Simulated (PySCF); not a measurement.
# C5H6F2: core binding energies at several levels of theory

Aim: compute the core binding energies of C5H6F2 (`FC=C1CC(F)C1`) at several levels, and see how far they spread and what each costs.

Computed with PySCF 2.14.0, with density-fitted response routines of our own, on a single molecule in the gas phase. Atoms count from 0, in the outputs and in this text.

## 1. The starting structure

13 atoms, charge 0, multiplicity 1; geometry from: PBE0-D3(BJ)/def2-SVP.

Bonds of the start (Å): F0–C1 1.33, C1–C2 1.33, C2–C3 1.51, C3–C4 1.54, C4–F5 1.36, C4–C6 1.54, C6–C2 1.51, C1–H7 1.09, C3–H8 1.10, C3–H9 1.10, C4–H10 1.10, C6–H11 1.10, C6–H12 1.10.

## 2. Core holes by ΔSCF: SCAN, X2C

Job settings and geometry (Å):

```
{"job": {"kind": "xps"}, "charge": 0, "multiplicity": 1}
F      2.059196     0.504450     1.988700
C      1.773835    -0.172214     0.875199
C      0.651476     0.032559     0.200445
C     -0.580279     0.857965     0.470253
C     -1.329873    -0.148738    -0.419057
F     -2.211325     0.371054    -1.320111
C      0.012022    -0.643763    -0.986395
H      2.547696    -0.894228     0.598868
H     -0.539485     1.840415    -0.029840
H     -0.906336     0.992847     1.511528
H     -1.847133    -0.923009     0.170880
H      0.226074    -0.108905    -1.927501
H      0.158294    -1.723027    -1.138702
```

Level: delta-SCF UKS SCAN, pcX-2 on the ionised atom, pcseg-1 elsewhere, spin-free X2C.

Run with:

```sh
> OMP_NUM_THREADS=1 python probes_run.py task.json out
```

One launch serves the whole session: the jobs run in the order shown.

What it wrote:

```text
ground state, core basis on atom 0 (F), 159 functions
  cycle   1  E = -393.77672174  |g| = 6.59e-01
  cycle   2  E = -393.68468849  |g| = 1.01e+00
  cycle   3  E = -393.84895315  |g| = 1.12e-01
  cycle   4  E = -393.85147696  |g| = 3.88e-02
  cycle   5  E = -393.85184318  |g| = 8.89e-03
  cycle   6  E = -393.85184915  |g| = 6.96e-03
  cycle   7  E = -393.85186142  |g| = 1.74e-03
  cycle   8  E = -393.85186066  |g| = 7.97e-04
  cycle   9  E = -393.85186296  |g| = 1.82e-04
  E(ground) = -393.85842165 Eh
hole in F 1s of atom 0
  cycle   1  E = -367.48205165  |g| = 2.58e+00
  cycle   2  E = -365.64279287  |g| = 2.76e+00
  cycle   3  E = -367.41398895  |g| = 1.30e+00
  cycle   4  E = -368.31179010  |g| = 4.02e-01
  cycle   5  E = -368.35465989  |g| = 2.32e-01
  cycle   6  E = -368.37668084  |g| = 9.80e-02
  cycle   7  E = -368.38063346  |g| = 1.70e-02
  cycle   8  E = -368.38072444  |g| = 7.28e-03
  cycle   9  E = -368.38074815  |g| = 1.46e-03
  cycle  10  E = -368.38074986  |g| = 6.69e-04
  cycle  11  E = -368.38074893  |g| = 3.07e-04
  E(ion) = -368.39301142 Eh   <S^2> = 0.7569   hole on atom = 1.000   binding energy = 692.949 eV
ground state, core basis on atom 1 (C), 159 functions
  cycle   1  E = -393.81062715  |g| = 9.53e-02
  cycle   2  E = -393.80805073  |g| = 1.43e-01
  cycle   3  E = -393.81140744  |g| = 2.62e-02
  cycle   4  E = -393.81145556  |g| = 2.09e-02
  cycle   5  E = -393.81156755  |g| = 1.49e-03
  cycle   6  E = -393.81156652  |g| = 3.22e-04
  E(ground) = -393.81581068 Eh
hole in C 1s of atom 1
  cycle   1  E = -382.48560759  |g| = 1.51e+00
  cycle   2  E = -377.88555913  |g| = 3.07e+00
  cycle   3  E = -382.46149063  |g| = 1.20e+00
  cycle   4  E = -382.97386298  |g| = 4.88e-01
  cycle   5  E = -383.02840407  |g| = 2.94e-01
  cycle   6  E = -383.05597742  |g| = 1.10e-01
  cycle   7  E = -383.06091511  |g| = 2.76e-02
  cycle   8  E = -383.06126945  |g| = 8.21e-03
  cycle   9  E = -383.06131707  |g| = 3.65e-03
  cycle  10  E = -383.06133020  |g| = 2.92e-03
  cycle  11  E = -383.06134009  |g| = 1.02e-03
  cycle  12  E = -383.06134249  |g| = 5.09e-04
  cycle  13  E = -383.06134293  |g| = 3.19e-04
  E(ion) = -383.06631074 Eh   <S^2> = 0.7897   hole on atom = 1.000   binding energy = 292.509 eV
ground state, core basis on atom 2 (C), 159 functions
  cycle   1  E = -393.80972419  |g| = 6.11e-02
  cycle   2  E = -393.80933464  |g| = 4.65e-02
  cycle   3  E = -393.80936531  |g| = 4.53e-02
  cycle   4  E = -393.80987461  |g| = 7.70e-03
  cycle   5  E = -393.80988851  |g| = 1.31e-03
  cycle   6  E = -393.80988844  |g| = 4.00e-04
  E(ground) = -393.81463237 Eh
hole in C 1s of atom 2
  cycle   1  E = -382.54438288  |g| = 1.52e+00
  cycle   2  E = -381.40652270  |g| = 2.15e+00
  cycle   3  E = -382.98542705  |g| = 5.96e-01
  cycle   4  E = -383.07024364  |g| = 3.86e-01
  cycle   5  E = -383.12061622  |g| = 9.38e-02
  cycle   6  E = -383.12360948  |g| = 3.06e-02
  cycle   7  E = -383.12404178  |g| = 1.46e-02
  cycle   8  E = -383.12419898  |g| = 6.74e-03
  cycle   9  E = -383.12425725  |g| = 3.64e-03
  cycle  10  E = -383.12429138  |g| = 2.45e-03
  cycle  11  E = -383.12429661  |g| = 1.41e-03
  cycle  12  E = -383.12429877  |g| = 3.09e-04
  E(ion) = -383.12897670 Eh   <S^2> = 0.8082   hole on atom = 1.000   binding energy = 290.772 eV
ground state, core basis on atom 3 (C), 159 functions
  cycle   1  E = -393.80853522  |g| = 5.91e-02
  cycle   2  E = -393.80830608  |g| = 3.71e-02
  cycle   3  E = -393.80822080  |g| = 4.11e-02
  cycle   4  E = -393.80862614  |g| = 8.82e-03
  cycle   5  E = -393.80864611  |g| = 4.40e-04
  E(ground) = -393.81283336 Eh
hole in C 1s of atom 3
  cycle   1  E = -382.54565934  |g| = 1.51e+00
  cycle   2  E = -381.63865220  |g| = 1.98e+00
  cycle   3  E = -383.00434812  |g| = 4.98e-01
  cycle   4  E = -383.04509911  |g| = 3.86e-01
  cycle   5  E = -383.11018021  |g| = 7.81e-02
  cycle   6  E = -383.11223414  |g| = 3.86e-02
  cycle   7  E = -383.11276795  |g| = 1.13e-02
  cycle   8  E = -383.11281525  |g| = 4.46e-03
  cycle   9  E = -383.11282844  |g| = 1.47e-03
  cycle  10  E = -383.11283489  |g| = 9.89e-04
  cycle  11  E = -383.11283580  |g| = 7.15e-04
  cycle  12  E = -383.11283704  |g| = 3.90e-04
  E(ion) = -383.11629066 Eh   <S^2> = 0.7703   hole on atom = 1.000   binding energy = 291.068 eV
ground state, core basis on atom 4 (C), 159 functions
  cycle   1  E = -393.81293482  |g| = 5.93e-02
  cycle   2  E = -393.81286889  |g| = 2.75e-02
  cycle   3  E = -393.81288898  |g| = 2.68e-02
  cycle   4  E = -393.81302995  |g| = 4.70e-03
  cycle   5  E = -393.81303303  |g| = 9.79e-04
  cycle   6  E = -393.81303269  |g| = 4.87e-04
  E(ground) = -393.81678355 Eh
hole in C 1s of atom 4
  cycle   1  E = -382.47890969  |g| = 1.51e+00
  cycle   2  E = -379.27977926  |g| = 2.72e+00
  cycle   3  E = -382.62753497  |g| = 9.74e-01
  cycle   4  E = -382.96146162  |g| = 4.76e-01
  cycle   5  E = -383.03351457  |g| = 1.54e-01
  cycle   6  E = -383.03937056  |g| = 6.60e-02
  cycle   7  E = -383.04097172  |g| = 2.86e-02
  cycle   8  E = -383.04134844  |g| = 1.06e-02
  cycle   9  E = -383.04140733  |g| = 2.57e-03
  cycle  10  E = -383.04141242  |g| = 1.42e-03
  cycle  11  E = -383.04141356  |g| = 5.52e-04
  cycle  12  E = -383.04141457  |g| = 3.61e-04
  E(ion) = -383.04510628 Eh   <S^2> = 0.7729   hole on atom = 1.000   binding energy = 293.112 eV
ground state, core basis on atom 5 (F), 159 functions
  cycle   1  E = -393.85181629  |g| = 1.17e-01
  cycle   2  E = -393.85146876  |g| = 6.07e-02
  cycle   3  E = -393.85145557  |g| = 6.31e-02
  cycle   4  E = -393.85201101  |g| = 3.99e-03
  cycle   5  E = -393.85201340  |g| = 4.16e-04
  E(ground) = -393.85845047 Eh
hole in F 1s of atom 5
  cycle   1  E = -367.50609674  |g| = 2.58e+00
  cycle   2  E = -365.86639902  |g| = 2.61e+00
  cycle   3  E = -367.47856089  |g| = 1.29e+00
  cycle   4  E = -368.35252339  |g| = 3.45e-01
  cycle   5  E = -368.34812909  |g| = 3.03e-01
  cycle   6  E = -368.39464185  |g| = 9.50e-02
  cycle   7  E = -368.39875510  |g| = 2.56e-02
  cycle   8  E = -368.39899089  |g| = 7.91e-03
  cycle   9  E = -368.39900600  |g| = 3.55e-03
  cycle  10  E = -368.39901318  |g| = 5.50e-04
  cycle  11  E = -368.39901180  |g| = 1.76e-04
  E(ion) = -368.41089383 Eh   <S^2> = 0.7570   hole on atom = 1.000   binding energy = 692.463 eV
ground state, core basis on atom 6 (C), 159 functions
  cycle   1  E = -393.80757139  |g| = 8.22e-02
  cycle   2  E = -393.80640134  |g| = 1.04e-01
  cycle   3  E = -393.80802821  |g| = 2.48e-02
  cycle   4  E = -393.80808974  |g| = 1.50e-02
  cycle   5  E = -393.80814583  |g| = 1.81e-03
  cycle   6  E = -393.80814719  |g| = 3.67e-04
  E(ground) = -393.81265976 Eh
hole in C 1s of atom 6
  cycle   1  E = -382.54141016  |g| = 1.51e+00
  cycle   2  E = -381.61872401  |g| = 1.99e+00
  cycle   3  E = -382.99316384  |g| = 5.21e-01
  cycle   4  E = -383.03901414  |g| = 4.01e-01
  cycle   5  E = -383.10537296  |g| = 7.84e-02
  cycle   6  E = -383.10752224  |g| = 3.47e-02
  cycle   7  E = -383.10796488  |g| = 1.15e-02
  cycle   8  E = -383.10801067  |g| = 4.96e-03
  cycle   9  E = -383.10802710  |g| = 1.50e-03
  cycle  10  E = -383.10803186  |g| = 9.31e-04
  cycle  11  E = -383.10803444  |g| = 5.48e-04
  cycle  12  E = -383.10803561  |g| = 3.43e-04
  E(ion) = -383.11203686 Eh   <S^2> = 0.7707   hole on atom = 1.000   binding energy = 291.179 eV
```

Wall time 39 s (1 thread of AMD EPYC 7R43, shared host); peak memory 0.59 GiB.

Binding energies by hole, beside the orbital energy of the ground state; the difference holds orbital relaxation and, for a density functional, its self-interaction error:

| hole | stands for | environment | ΔSCF (eV) | −ε (eV) | ⟨S²⟩ |
| --- | --- | --- | --- | --- | --- |
| F1s on F0 | F0 | vinylic fluorine | 692.95 | 667.2 | 0.757 |
| C1s on C1 | C1 | alkene CH bonded to F | 292.51 | 275.8 | 0.790 |
| C1s on C2 | C2 | fully substituted alkene carbon | 290.77 | 274.2 | 0.808 |
| C1s on C3 | C3 | allylic sp3 CH2 | 291.07 | 274.1 | 0.770 |
| C1s on C4 | C4 | sp3 CH bonded to F | 293.11 | 276.1 | 0.773 |
| F1s on F5 | F5 | fluorine on an sp3 carbon | 692.46 | 666.5 | 0.757 |
| C1s on C6 | C6 | allylic sp3 CH2 | 291.18 | 274.2 | 0.771 |

## 3. Core holes by ΔSCF: B3LYP, X2C

Settings changed since step 2:

```diff
@@ -1,2 +1,2 @@
-{"job": {"kind": "xps"}, "charge": 0, "multiplicity": 1}
+{"job": {"kind": "xps", "xc": "B3LYP"}, "charge": 0, "multiplicity": 1}
 F      2.059196     0.504450     1.988700
```

With the program's defaults for keys left out, this is: delta-SCF UKS B3LYP, pcX-2 on the ionised atom, pcseg-1 elsewhere, spin-free X2C.

What it wrote:

```text
ground state, core basis on atom 0 (F), 159 functions
  cycle   1  E = -393.93801084  |g| = 6.24e-01
  cycle   2  E = -393.87372274  |g| = 9.12e-01
  cycle   3  E = -394.00316048  |g| = 7.19e-02
  cycle   4  E = -394.00404137  |g| = 3.03e-02
  cycle   5  E = -394.00423862  |g| = 8.05e-03
  cycle   6  E = -394.00424674  |g| = 4.58e-03
  cycle   7  E = -394.00425209  |g| = 7.66e-04
  cycle   8  E = -394.00425321  |g| = 2.10e-04
  E(ground) = -394.00470347 Eh
hole in F 1s of atom 0
  cycle   1  E = -367.64540711  |g| = 2.60e+00
  cycle   2  E = -367.31255473  |g| = 2.29e+00
  cycle   3  E = -368.34228529  |g| = 6.44e-01
  cycle   4  E = -368.43193130  |g| = 4.87e-01
  cycle   5  E = -368.54873959  |g| = 6.00e-02
  cycle   6  E = -368.54943543  |g| = 4.41e-02
  cycle   7  E = -368.55011161  |g| = 5.08e-03
  cycle   8  E = -368.55012077  |g| = 2.11e-03
  cycle   9  E = -368.55012270  |g| = 2.85e-04
  E(ion) = -368.55057449 Eh   <S^2> = 0.7548   hole on atom = 1.000   binding energy = 692.642 eV
ground state, core basis on atom 1 (C), 159 functions
  cycle   1  E = -393.95773667  |g| = 7.09e-02
  cycle   2  E = -393.95690614  |g| = 9.22e-02
  cycle   3  E = -393.95827380  |g| = 1.10e-02
  cycle   4  E = -393.95829100  |g| = 3.05e-03
  cycle   5  E = -393.95829328  |g| = 6.83e-04
  cycle   6  E = -393.95829350  |g| = 1.41e-04
  E(ground) = -393.95830915 Eh
hole in C 1s of atom 1
  cycle   1  E = -382.63657629  |g| = 1.51e+00
  cycle   2  E = -379.65590681  |g| = 2.80e+00
  cycle   3  E = -382.93325584  |g| = 8.00e-01
  cycle   4  E = -383.15161092  |g| = 3.99e-01
  cycle   5  E = -383.19660862  |g| = 1.42e-01
  cycle   6  E = -383.20354784  |g| = 4.86e-02
  cycle   7  E = -383.20445828  |g| = 1.23e-02
  cycle   8  E = -383.20451315  |g| = 5.97e-03
  cycle   9  E = -383.20453595  |g| = 1.52e-03
  cycle  10  E = -383.20453979  |g| = 1.19e-03
  cycle  11  E = -383.20454102  |g| = 3.74e-04
  E(ion) = -383.20455744 Eh   <S^2> = 0.7692   hole on atom = 1.000   binding energy = 292.624 eV
ground state, core basis on atom 2 (C), 159 functions
  cycle   1  E = -393.95624596  |g| = 4.56e-02
  cycle   2  E = -393.95603627  |g| = 3.69e-02
  cycle   3  E = -393.95621352  |g| = 2.41e-02
  cycle   4  E = -393.95635047  |g| = 5.07e-03
  cycle   5  E = -393.95635716  |g| = 4.73e-04
  E(ground) = -393.95639027 Eh
hole in C 1s of atom 2
  cycle   1  E = -382.69554620  |g| = 1.53e+00
  cycle   2  E = -381.80961202  |g| = 2.02e+00
  cycle   3  E = -383.18371497  |g| = 4.58e-01
  cycle   4  E = -383.23831532  |g| = 2.79e-01
  cycle   5  E = -383.26487562  |g| = 5.73e-02
  cycle   6  E = -383.26604025  |g| = 1.68e-02
  cycle   7  E = -383.26618917  |g| = 5.67e-03
  cycle   8  E = -383.26621925  |g| = 2.84e-03
  cycle   9  E = -383.26623620  |g| = 1.48e-03
  cycle  10  E = -383.26624164  |g| = 1.09e-03
  cycle  11  E = -383.26624343  |g| = 3.10e-04
  E(ion) = -383.26630271 Eh   <S^2> = 0.7738   hole on atom = 1.000   binding energy = 290.892 eV
ground state, core basis on atom 3 (C), 159 functions
  cycle   1  E = -393.95498551  |g| = 4.38e-02
  cycle   2  E = -393.95495154  |g| = 2.19e-02
  cycle   3  E = -393.95500458  |g| = 1.57e-02
  cycle   4  E = -393.95505510  |g| = 2.72e-03
  cycle   5  E = -393.95505651  |g| = 3.95e-04
  E(ground) = -393.95495892 Eh
hole in C 1s of atom 3
  cycle   1  E = -382.69633419  |g| = 1.52e+00
  cycle   2  E = -382.02667393  |g| = 1.85e+00
  cycle   3  E = -383.19809224  |g| = 3.68e-01
  cycle   4  E = -383.22644511  |g| = 2.59e-01
  cycle   5  E = -383.25433790  |g| = 4.18e-02
  cycle   6  E = -383.25503902  |g| = 1.61e-02
  cycle   7  E = -383.25514287  |g| = 4.33e-03
  cycle   8  E = -383.25515116  |g| = 1.55e-03
  cycle   9  E = -383.25515344  |g| = 4.83e-04
  E(ion) = -383.25502246 Eh   <S^2> = 0.7603   hole on atom = 1.000   binding energy = 291.160 eV
ground state, core basis on atom 4 (C), 159 functions
  cycle   1  E = -393.95852911  |g| = 4.71e-02
  cycle   2  E = -393.95842778  |g| = 3.46e-02
  cycle   3  E = -393.95859455  |g| = 1.77e-02
  cycle   4  E = -393.95864742  |g| = 3.34e-03
  cycle   5  E = -393.95864989  |g| = 5.19e-04
  cycle   6  E = -393.95865067  |g| = 2.03e-04
  E(ground) = -393.95875301 Eh
hole in C 1s of atom 4
  cycle   1  E = -382.62808376  |g| = 1.52e+00
  cycle   2  E = -379.62675124  |g| = 2.68e+00
  cycle   3  E = -382.86072853  |g| = 8.62e-01
  cycle   4  E = -383.12525554  |g| = 4.06e-01
  cycle   5  E = -383.17896295  |g| = 1.24e-01
  cycle   6  E = -383.18311650  |g| = 4.92e-02
  cycle   7  E = -383.18411159  |g| = 1.63e-02
  cycle   8  E = -383.18424024  |g| = 3.76e-03
  cycle   9  E = -383.18424848  |g| = 1.25e-03
  cycle  10  E = -383.18425008  |g| = 6.34e-04
  cycle  11  E = -383.18425033  |g| = 1.75e-04
  E(ion) = -383.18431785 Eh   <S^2> = 0.7619   hole on atom = 1.000   binding energy = 293.187 eV
ground state, core basis on atom 5 (F), 159 functions
  cycle   1  E = -394.00434729  |g| = 8.49e-02
  cycle   2  E = -394.00405259  |g| = 5.90e-02
  cycle   3  E = -394.00434426  |g| = 3.86e-02
  cycle   4  E = -394.00455132  |g| = 3.80e-03
  cycle   5  E = -394.00455457  |g| = 8.31e-04
  cycle   6  E = -394.00455468  |g| = 1.75e-04
  E(ground) = -394.00485686 Eh
hole in F 1s of atom 5
  cycle   1  E = -367.66823208  |g| = 2.60e+00
  cycle   2  E = -366.43405878  |g| = 2.57e+00
  cycle   3  E = -368.04859479  |g| = 9.87e-01
  cycle   4  E = -368.53299409  |g| = 2.97e-01
  cycle   5  E = -368.55520277  |g| = 1.63e-01
  cycle   6  E = -368.56649988  |g| = 6.38e-02
  cycle   7  E = -368.56839849  |g| = 1.04e-02
  cycle   8  E = -368.56843389  |g| = 3.66e-03
  cycle   9  E = -368.56843837  |g| = 9.49e-04
  cycle  10  E = -368.56843961  |g| = 2.95e-04
  E(ion) = -368.56870390 Eh   <S^2> = 0.7548   hole on atom = 1.000   binding energy = 692.153 eV
ground state, core basis on atom 6 (C), 159 functions
  cycle   1  E = -393.95434475  |g| = 5.59e-02
  cycle   2  E = -393.95393517  |g| = 6.21e-02
  cycle   3  E = -393.95455616  |g| = 1.66e-02
  cycle   4  E = -393.95459506  |g| = 7.74e-03
  cycle   5  E = -393.95461020  |g| = 6.11e-04
  cycle   6  E = -393.95461028  |g| = 1.59e-04
  E(ground) = -393.95479277 Eh
hole in C 1s of atom 6
  cycle   1  E = -382.69230566  |g| = 1.52e+00
  cycle   2  E = -382.02255079  |g| = 1.85e+00
  cycle   3  E = -383.19202701  |g| = 3.78e-01
  cycle   4  E = -383.22156301  |g| = 2.67e-01
  cycle   5  E = -383.24995577  |g| = 4.23e-02
  cycle   6  E = -383.25068830  |g| = 1.44e-02
  cycle   7  E = -383.25077838  |g| = 3.93e-03
  cycle   8  E = -383.25078492  |g| = 1.71e-03
  cycle   9  E = -383.25078653  |g| = 5.03e-04
  cycle  10  E = -383.25078780  |g| = 1.73e-04
  E(ion) = -383.25103454 Eh   <S^2> = 0.7605   hole on atom = 1.000   binding energy = 291.264 eV
```

Run time: 48 s. Hardware: 1 thread of AMD EPYC 7R43, shared host; peak memory 0.63 GiB.

Binding energies by hole, beside the orbital energy of the ground state; the difference holds orbital relaxation and, for a density functional, its self-interaction error:

| hole | stands for | environment | ΔSCF (eV) | −ε (eV) | ⟨S²⟩ |
| --- | --- | --- | --- | --- | --- |
| F1s on F0 | F0 | vinylic fluorine | 692.64 | 672.6 | 0.755 |
| C1s on C1 | C1 | alkene CH bonded to F | 292.62 | 279.2 | 0.769 |
| C1s on C2 | C2 | fully substituted alkene carbon | 290.89 | 277.5 | 0.774 |
| C1s on C3 | C3 | allylic sp3 CH2 | 291.16 | 277.4 | 0.760 |
| C1s on C4 | C4 | sp3 CH bonded to F | 293.19 | 279.4 | 0.762 |
| F1s on F5 | F5 | fluorine on an sp3 carbon | 692.15 | 672.0 | 0.755 |
| C1s on C6 | C6 | allylic sp3 CH2 | 291.26 | 277.5 | 0.761 |

[end of part 1 of 4]
